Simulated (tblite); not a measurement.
**One shape, several levels: C2H6AlNO (SMILES [AlH2][N]1COC1)**

Wanted: a comparison of 4 runs (GFN2-xTB, GFN1-xTB, IPEA1-xTB) of C2H6AlNO. 

Program for the calculation: tblite 0.8.0.

5 further runs of the same task are left out: 5 set aside as unsound or not needed.

## Step 1: The molecule

C2H6AlNO: 11 atoms, total charge 0, spin state singlet. SMILES: `[AlH2][N]1COC1`. Geometry: a GFN2-xTB relaxation, a rough one for these elements and not checked as a minimum.

Bond lengths: Al1–N2 1.795 Å, N2–C3 1.468 Å, C3–O4 1.415 Å, N2–C5 1.467 Å, O4–C5 1.416 Å, Al1–H6 1.541 Å, Al1–H7 1.540 Å, C3–H8 1.099 Å, C3–H9 1.099 Å, C5–H10 1.099 Å, C5–H11 1.099 Å. Some angles: Al1–N2–C3 136.1°, Al1–N2–C5 138.3°, C3–N2–C5 85.5°, N2–C3–O4 92.5°, C3–O4–C5 89.5°, N2–C5–O4 92.5°, N2–Al1–H6 119.9°, N2–Al1–H7 119.8°, N2–C3–H8 114.9°, N2–C3–H9 114.7°.

## Step 2: A calculation of the kind “dissociation” at GFN2-xTB (run 1)

Input file geom.xyz:

```xyz
11
start geometry
Al    -1.236870     1.335250    -0.720100
N     -0.089970     0.118830    -0.067660
C     -0.081950    -0.836750     1.046390
O      1.197240    -1.329780     0.694570
C      1.242420    -0.410070    -0.380560
H     -1.182410     2.789490    -0.214150
H     -2.282550     0.916160    -1.769810
H     -0.858750    -1.612110     0.995540
H     -0.091390    -0.377460     2.045030
H      1.323600    -0.909320    -1.355700
H      2.060620     0.315760    -0.273560
```

Input file job.py:

```python
import json
import numpy as np
from tblite.interface import Calculator
from tblite.interface import symbols_to_numbers

symbols = list(map(str, np.loadtxt("geom.xyz", skiprows=2, usecols=0, dtype=str, ndmin=1)))
numbers = np.array(symbols_to_numbers(symbols))
positions = np.loadtxt("geom.xyz", skiprows=2, usecols=(1, 2, 3), ndmin=2) / 0.529177210903

def run(atoms, charge, uhf):
    xtb = Calculator("GFN2-xTB", numbers[atoms], positions[atoms], charge=charge, uhf=uhf)
    xtb.set("verbosity", 0)
    xtb.add("spin-polarization", 1.0)
    return xtb.singlepoint()

result = run(list(range(len(numbers))), 0, 0)
a, b = [0, 1, 2, 3, 4, 5, 6, 7, 8, 9], [10]  # atoms on either side of the bond
channels = [[0, 1, 0, 1], [1, 0, -1, 0]]  # charge and unpaired electrons of a, then of b
print(f"whole molecule: E = {result.get('energy'):.8f} Eh")
print("fragment a:", " ".join(symbols[i] for i in a), "  fragment b:", " ".join(symbols[i] for i in b))
de = []
for qa, na, qb, nb in channels:
    ea, eb = run(a, qa, na).get("energy"), run(b, qb, nb).get("energy")
    de.append(float(ea + eb - result.get("energy")))
    print(f"a({qa:+d}, {na}) + b({qb:+d}, {nb}): E(a) = {ea:.6f}, E(b) = {eb:.6f} Eh, snapping energy {de[-1] * 2625.4996:.3f} kJ/mol")
out = {k: np.asarray(result.get(k)).tolist() for k in ("energy", "gradient", "charges", "dipole", "orbital-energies", "orbital-occupations")}
out.update(symbols=symbols, positions=(positions * 0.529177210903).tolist(), snap=de)
json.dump(out, open("results.json", "w"))
```

Launch:

```bash
$ python job.py
```

Standard output:

```text
whole molecule: E = -15.38239701 Eh
fragment a: Al N C O C H H H H H   fragment b: H
a(+0, 1) + b(+0, 1): E(a) = -14.813005, E(b) = -0.429295 Eh, snapping energy 367.823 kJ/mol
a(+1, 0) + b(-1, 0): E(a) = -14.362516, E(b) = -0.610747 Eh, snapping energy 1074.183 kJ/mol
```

Run time: 0.45 s. Hardware: 1 thread of Intel Xeon at 2.50GHz (Skylake/Cascade Lake), shared host; peak memory 0.069 GiB.

## Step 3: A calculation of the kind “dissociation” at GFN1-xTB (run 2)

Input file job.py:

```python
import json
import numpy as np
from tblite.interface import Calculator

symbols = ["Al", "N", "C", "O", "C", "H", "H", "H", "H", "H", "H"]
numbers = np.array([13, 7, 6, 8, 6, 1, 1, 1, 1, 1, 1])
positions = np.array([  # bohr
    [-2.337346, 2.523257, -1.360792],
    [-0.170019, 0.224556, -0.127859],
    [-0.154863, -1.581228, 1.977391],
    [2.262456, -2.512920, 1.312547],
    [2.347834, -0.774920, -0.719154],
    [-2.234431, 5.271372, -0.404685],
    [-4.313394, 1.731291, -3.344456],
    [-1.622802, -3.046446, 1.881298],
    [-0.172702, -0.713296, 3.864547],
    [2.501241, -1.718366, -2.561902],
    [3.894007, 0.596700, -0.516953],
])

def run(atoms, charge, uhf):
    xtb = Calculator("GFN1-xTB", numbers[atoms], positions[atoms], charge=charge, uhf=uhf)
    xtb.set("verbosity", 0)
    xtb.add("spin-polarization", 1.0)
    return xtb.singlepoint()

sp = run(list(range(len(numbers))), 0, 0)
a, b = [0, 1, 2, 3, 4, 5, 6, 7, 8, 10], [9]  # atoms on either side of the bond
channels = [[0, 1, 0, 1], [1, 0, -1, 0]]  # charge and unpaired electrons of a, then of b
print(f"whole molecule: E = {sp.get('energy'):.8f} Eh")
print("fragment a:", " ".join(symbols[i] for i in a), "  fragment b:", " ".join(symbols[i] for i in b))
de = []
for qa, na, qb, nb in channels:
    ea, eb = run(a, qa, na).get("energy"), run(b, qb, nb).get("energy")
    de.append(float(ea + eb - sp.get("energy")))
    print(f"a({qa:+d}, {na}) + b({qb:+d}, {nb}): E(a) = {ea:.6f}, E(b) = {eb:.6f} Eh, snapping energy {de[-1] * 627.5095:.3f} kcal/mol")
out = {k: np.asarray(sp.get(k)).tolist() for k in ("energy", "gradient", "charges", "dipole", "orbital-energies", "orbital-occupations")}
out.update(symbols=symbols, positions=(positions * 0.529177210903).tolist(), snap=de)
json.dump(out, open("results.json", "w"))
```

Launch:

```bash
$ python job.py
```

Standard output:

```text
whole molecule: E = -16.59732229 Eh
fragment a: Al N C O C H H H H H   fragment b: H
a(+0, 1) + b(+0, 1): E(a) = -16.002391, E(b) = -0.437242 Eh, snapping energy 98.951 kcal/mol
a(+1, 0) + b(-1, 0): E(a) = -15.557641, E(b) = -0.567809 Eh, snapping energy 296.104 kcal/mol
```

Run time: 0.48 s. Hardware: 1 thread of Intel Xeon at 2.50GHz (Skylake/Cascade Lake), shared host; peak memory 0.07 GiB.

Run 3 isn't shown in full; the table further down has it.

## Step 4: A calculation of the kind “dissociation” at IPEA1-xTB (run 4)

Input file script.py:

```python
"""IPEA1-xTB bond snapping energies"""
import json
import numpy as np
from tblite.interface import Calculator
from tblite.interface import symbols_to_numbers

geometry = """
Al    -1.236870     1.335250    -0.720100
N     -0.089970     0.118830    -0.067660
C     -0.081950    -0.836750     1.046390
O      1.197240    -1.329780     0.694570
C      1.242420    -0.410070    -0.380560
H     -1.182410     2.789490    -0.214150
H     -2.282550     0.916160    -1.769810
H     -0.858750    -1.612110     0.995540
H     -0.091390    -0.377460     2.045030
H      1.323600    -0.909320    -1.355700
H      2.060620     0.315760    -0.273560
"""
lines = [l.split() for l in geometry.strip().splitlines()]
symbols = [l[0] for l in lines]
numbers = np.array(symbols_to_numbers(symbols))
positions = np.array([l[1:4] for l in lines], float) / 0.529177210903

def run(atoms, charge, uhf):
    tb = Calculator("IPEA1-xTB", numbers[atoms], positions[atoms], charge=charge, uhf=uhf)
    tb.set("verbosity", 0)
    tb.add("spin-polarization", 1.0)
    return tb.singlepoint()

sp = run(list(range(len(numbers))), 0, 0)
a, b = [0, 1, 2, 3, 4, 5, 6, 7, 8, 9], [10]  # atoms on either side of the bond
channels = [[0, 1, 0, 1], [1, 0, -1, 0]]  # charge and unpaired electrons of a, then of b
print(f"whole molecule: E = {sp.get('energy'):.8f} Eh")
print("fragment a:", " ".join(symbols[i] for i in a), "  fragment b:", " ".join(symbols[i] for i in b))
de = []
for qa, na, qb, nb in channels:
    ea, eb = run(a, qa, na).get("energy"), run(b, qb, nb).get("energy")
    de.append(float(ea + eb - sp.get("energy")))
    print(f"a({qa:+d}, {na}) + b({qb:+d}, {nb}): E(a) = {ea:.6f}, E(b) = {eb:.6f} Eh, snapping energy {de[-1] * 27.211386:.3f} eV")
out = {k: np.asarray(sp.get(k)).tolist() for k in ("energy", "gradient", "charges", "dipole", "orbital-energies", "orbital-occupations")}
out.update(symbols=symbols, positions=(positions * 0.529177210903).tolist(), snap=de)
json.dump(out, open("results.json", "w"))
```

Launch:

```bash
$ python script.py
```

Standard output:

```text
whole molecule: E = -18.05021494 Eh
fragment a: Al N C O C H H H H H   fragment b: H
a(+0, 1) + b(+0, 1): E(a) = -17.407176, E(b) = -0.422487 Eh, snapping energy 6.002 eV
a(+1, 0) + b(-1, 0): E(a) = -16.992937, E(b) = -0.620929 Eh, snapping energy 11.874 eV
```

Wall time 0.59 s (1 thread of Intel Xeon at 2.50GHz (Skylake/Cascade Lake), shared host); peak memory 0.07 GiB.

## Step 5: All runs side by side

```csv
run,level,spin polarization,dielectric constant,energy (Eh),dipole moment (D),HOMO energy (eV),LUMO energy (eV),wall time
1,GFN2-xTB,1,–,-15.382397,0.89,-10.16,-6.35,0.45 s
2,GFN1-xTB,1,–,-16.597322,1.90,-9.81,-5.86,0.48 s
3,GFN1-xTB (ddCOSMO ε = 2.38),–,2.38,-16.600289,2.03,-9.78,-5.78,1.8 s
4,IPEA1-xTB,1,–,-18.050215,1.41,-10.09,-6.19,0.59 s
```

## Step 6: What came out

| quantity | value |
| --- | --- |
| run 4: total energy | -18.05021 Eh |
| run 4: dipole moment | 1.41 D |
| run 4: HOMO energy | -10.09 eV |
| run 4: LUMO energy | -6.19 eV |
| run 4: HOMO–LUMO gap | 3.90 eV |
| run 4: largest force on an atom | 1.181 eV/Å |

The dipole moment (its size) runs from 0.89 D (GFN2-xTB) to 2.03 D (GFN1-xTB). The two ends differ in method and solvent. The HOMO–LUMO gap runs from 3.81 eV (GFN2-xTB) to 4.00 eV (GFN1-xTB). Force-field and semi-empirical energies have zeros of their own, so their totals don't compare. All runs together took 3.4 s, the longest 1.8 s.
